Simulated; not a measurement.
# C2HFTe: energies of removing a hydrogen from a Python script

Wanted for C2HFTe: energies of removing a hydrogen. SMILES: FC#C[TeH].

Program: an electronic-structure code through its Python package. Level of theory: PBE0+D3(BJ)/def2-SVPD. These are calculated values, not measurements.

### Step 1. The system

Bond lengths: F1–C2 1.395 Å, C2–C3 1.236 Å, C3–Te4 2.008 Å, Te4–H5 1.689 Å. Angles: F1–C2–C3 178.7°, C2–C3–Te4 177.6°, C3–Te4–H5 93.6°.

c2hfte.xyz, read by the script:

```xyz
5

F     1.89640   -1.34780    1.38430
C     0.82450   -0.80580    0.67490
C    -0.12700   -0.34920    0.03170
Te   -1.62000    0.44520   -1.05140
H    -0.92410    1.98400   -1.08100
```

### Step 2. The code

The input, c2hfte_bde.py:

```python
import dft as az


def total_energy(molecule, charge=0, unpaired=0):
    calc = molecule.calculation().basis(gaussian="def2-SVPD").functional("pbe0", dispersion="d3bj")
    if charge:
        calc = calc.charge(charge)
    if unpaired:
        calc = calc.spin("collinear", total=unpaired)
    return calc.run().report["free_energy_ev"]

def without(molecule, index):
    rest = az.Crystal.molecule()
    for i, site in enumerate(molecule.cartesian_sites):
        if i != index:
            rest = rest.atom(site.symbol, site.position_ang)
    return rest

molecule = az.Crystal.molecule_from_extxyz("c2hfte.xyz")

whole = total_energy(molecule, 0)
hydrogen = total_energy(az.Crystal.molecule().atom("H", (0, 0, 0)), 0, 1)
print(f"E(molecule) = {whole:.5f} eV, E(H) = {hydrogen:.5f} eV")
for index in [4]:
    radical = total_energy(without(molecule, index), 0, 1)
    print(f"H{index}: homolysis {23.060548 * (radical + hydrogen - whole):.1f} kcal/mol")
    anion = total_energy(without(molecule, index), -1)
    print(f"H{index}: loss of a proton {23.060548 * (anion - whole):.1f} kcal/mol")
```

### Step 3. The calls as engine input

The engine receives this input (first run):

```yaml
crystal:
  periodic: [false, false, false]
  atoms:
    - { symbol: F, position_ang: [1.8964, -1.3478, 1.3843] }
    - { symbol: C, position_ang: [0.8245, -0.8058, 0.6749] }
    - { symbol: C, position_ang: [-0.127, -0.3492, 0.0317] }
    - { symbol: Te, position_ang: [-1.62, 0.4452, -1.0514] }
    - { symbol: H, position_ang: [-0.9241, 1.984, -1.081] }
basis:
  gaussian:
    orbitals: def2-SVPD
hamiltonian:
  xc: pbe0
  dispersion: d3bj
```

### Step 4. Launch

Run with:

```
$ python c2hfte_bde.py
```

The log of the run:

```text
E(molecule) = -12088.30724 eV, E(H) = -13.61361 eV
H4: homolysis 65.8 kcal/mol
H4: loss of a proton 320.5 kcal/mol
```

Run time: 1.7 min. Hardware: 1 thread of Arm Neoverse V2, shared host; peak memory 0.41 GiB.

### Step 5. Inputs of later runs

The engine's inputs for the other runs:

Run 2, against run 1:

```diff
@@ -4,5 +4 @@
-    - { symbol: F, position_ang: [1.8964, -1.3478, 1.3843] }
-    - { symbol: C, position_ang: [0.8245, -0.8058, 0.6749] }
-    - { symbol: C, position_ang: [-0.127, -0.3492, 0.0317] }
-    - { symbol: Te, position_ang: [-1.62, 0.4452, -1.0514] }
-    - { symbol: H, position_ang: [-0.9241, 1.984, -1.081] }
+    - { symbol: H, position_ang: [0.0, 0.0, 0.0] }
@@ -14,0 +11,3 @@
+magnetization:
+  spin_polarized: true
+  initial_magnetization: 1.0
```

Run 3, against run 1:

```diff
@@ -8 +7,0 @@
-    - { symbol: H, position_ang: [-0.9241, 1.984, -1.081] }
@@ -14,0 +14,3 @@
+magnetization:
+  spin_polarized: true
+  initial_magnetization: 1.0
```

Run 4, against run 1:

```diff
@@ -8 +7,0 @@
-    - { symbol: H, position_ang: [-0.9241, 1.984, -1.081] }
@@ -14,0 +14 @@
+total_charge: -1.0
```

### Step 6. What the script built

Run 4 starts from these 4 atoms:

```xyz
4

F     1.896   -1.348    1.384
C     0.825   -0.806    0.675
C    -0.127   -0.349    0.032
Te   -1.620    0.445   -1.051
```

### Step 7. The engine's runs

One row for each of the 4 runs:

```tsv
run	system	unpaired or total moment	energy (eV)	<S²>	SCF cycles	CPU time (s)
1	C2HFTe	not set	-12088.3072	0.00	15	2.8
2	H	1	-13.6136	0.75	7	0.04
3	C2FTe	1	-12071.8395	0.76	103	94
4	C2FTe, charge -1	not set	-12074.4091	0.00	16	2.4
```

Totals carry meaning only in balanced differences at one level of theory.

### Step 8. Summary of results

```
                                              quantity                               value
weakest bond to hydrogen among those tried (homolysis)  H4 (counted from 0), 65.8 kcal/mol
            easiest loss of a proton among those tried                  H4, 320.5 kcal/mol
                                         runs compared                                   4
```

In words: Atoms are numbered as in the script, from 0. The fragments aren't relaxed and zero-point energy is left out, so these aren't bond dissociation enthalpies. Losing a bare proton in the gas phase costs far more than homolysis, as charges must be parted. All 4 runs converged (7 to 103 cycles). The geometry is a force-field or estimated start, not a minimum of this method, and the basis set is short of its limit. All parts are taken at fixed geometry, without zero-point energy. def2 sets replace the cores of elements past krypton by effective core potentials. The spin-orbit lowering of heavy atoms is left out.
